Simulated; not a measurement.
# CH7ClGeSi: single point from an input written key by key

Aim: a single point from an input written key by key, for CH7ClGeSi, run from a script. SMILES: [SiH3][GeH2][CH2]Cl.

Program: the Python package of the program. Level of theory: B97M-V/def2-SVP. These are calculated values, not measurements.

## (1) The structure

Bond lengths: Si1–Ge2 2.255 Å, Ge2–C3 1.931 Å, C3–Cl4 1.728 Å, Si1–H5 1.462 Å, Si1–H6 1.520 Å, Si1–H7 1.481 Å, Ge2–H8 1.505 Å, Ge2–H9 1.595 Å, C3–H10 1.133 Å, C3–H11 1.132 Å. Angles (14 of 18 angles, heavy atoms first): Si1–Ge2–C3 108.5°, Ge2–C3–Cl4 113.4°, Si1–Ge2–H8 110.8°, Si1–Ge2–H9 108.5°, C3–Ge2–H8 108.6°, C3–Ge2–H9 110.7°, Ge2–Si1–H5 112.8°, Ge2–Si1–H6 111.1°, Ge2–Si1–H7 111.1°, Ge2–C3–H10 108.7°, Ge2–C3–H11 108.2°, Cl4–C3–H10 109.3°, Cl4–C3–H11 110.5°, H8–Ge2–H9 109.7°.

Input file ch7clgesi.yaml:

```yaml
crystal:
  periodic: [false, false, false]
  atoms:
    - { symbol: Si, position_ang: [-0.8904, 1.5004, -0.0488] }
    - { symbol: Ge, position_ang: [-0.1921, -0.4917, 0.7451] }
    - { symbol: C, position_ang: [1.1602, -1.1849, -0.4458] }
    - { symbol: Cl, position_ang: [0.575, -1.4941, -2.0424] }
    - { symbol: H, position_ang: [0.1883, 2.4828, -0.1386] }
    - { symbol: H, position_ang: [-1.98, 2.0891, 0.8324] }
    - { symbol: H, position_ang: [-1.4679, 1.3605, -1.405] }
    - { symbol: H, position_ang: [-1.3305, -1.4738, 0.8025] }
    - { symbol: H, position_ang: [0.4046, -0.2733, 2.2078] }
    - { symbol: H, position_ang: [2.0138, -0.4419, -0.4979] }
    - { symbol: H, position_ang: [1.5844, -2.13, 0.0112] }
basis:
  gaussian: { orbitals: def2-SVP }
hamiltonian:
  xc: { name: B97M-V }
output:
  forces: true
```

## (2) The code

The input, deck_ch7clgesi.py:

```python
"""CH7ClGeSi through the session interface."""

import logging
import sys

import dft as az
import numpy as np
import pandas as pd

logging.basicConfig(stream=sys.stdout, format="%(name)s: %(message)s")
log = logging.getLogger("ch7clgesi")
log.setLevel(logging.INFO)


def main() -> None:
    session = az.Session.from_deck("ch7clgesi.yaml")
    data = session.plan(threads=1).execute().report

    log.info("reference energy %16.6f eV" % data["reference_energy_ev"])
    log.info("total energy     %16.6f eV" % data["free_energy_ev"])
    print("occupied orbitals outside the frozen core (up, down):", data["n_occupied"], " frozen:", data["n_frozen"], " virtual:", data["n_virtual"])
    symbols = ["Si", "Ge", "C", "Cl", "H", "H", "H", "H", "H", "H", "H"]
    state = data["mean_field"]["state"]
    log.info(f"mean field: {state['energy']['hartree']:.7f} Ha, <S^2> = {abs(state['spin_squared']):.4f}, stability: {state.get('stability', {}).get('kind')}")

    forces = np.array(data["forces_ev_ang"])
    print("largest force", round(float(np.linalg.norm(forces, axis=1).max()), 4), "eV/A, rms", round(float(np.sqrt((forces ** 2).mean())), 4))
    charges = data["charge_distribution"]
    table = pd.DataFrame({"atom": symbols, "mulliken": charges["mulliken_charges_e"], "lowdin": charges["lowdin_charges_e"]})
    print(table.round(3).to_string())
    print("dipole (e A):", np.round(charges["dipole_moment_e_ang"], 4) + 0.0)


if __name__ == "__main__":
    main()
```

## (3) Launch

On the command line:

```
python deck_ch7clgesi.py
```

What it wrote:

```text
ch7clgesi: reference energy    -78039.043719 eV
ch7clgesi: total energy        -78039.043719 eV
occupied orbitals outside the frozen core (up, down): [38, 38]  frozen: 0  virtual: [79, 79]
ch7clgesi: mean field: -2867.8819599 Ha, <S^2> = 0.0000, stability: minimum
largest force 2.6809 eV/A, rms 0.7452
   atom  mulliken  lowdin
0    Si     0.270   0.276
1    Ge     0.273   0.002
2     C    -0.184  -0.196
3    Cl    -0.161   0.210
4     H    -0.088  -0.076
5     H    -0.084  -0.072
6     H    -0.074  -0.071
7     H    -0.068  -0.051
8     H    -0.081  -0.046
9     H     0.098   0.013
10    H     0.100   0.011
dipole (e A): [ 0.2011 -0.0639  0.2169]
```

Wall time 23 s (1 thread of Arm Neoverse V1, shared host); peak memory 0.32 GiB.

Lines on the test bed's own set-up are left out of the output.

## (4) The run's own record

The report of the run holds:

| item | value |
| --- | --- |
| SCF cycles in all | 16 |
| orbitals | 117 |
| total energy (eV) | -78039.04372 |

## (5) Outcome

```
     quantity           value
 total energy  -78039.0437 eV
largest force      2.681 eV/Å
dipole moment          1.45 D
```

Forces reach 2.68 eV/Å, so the atoms aren't at rest. What to keep in mind:
- The geometry is a force-field or estimated start, not a minimum of this method, and the basis set is short of its limit.
- The Löwdin charges here are taken after orthogonalising the functions within each atom; they differ from plain Löwdin charges, and their signs can be unphysical.
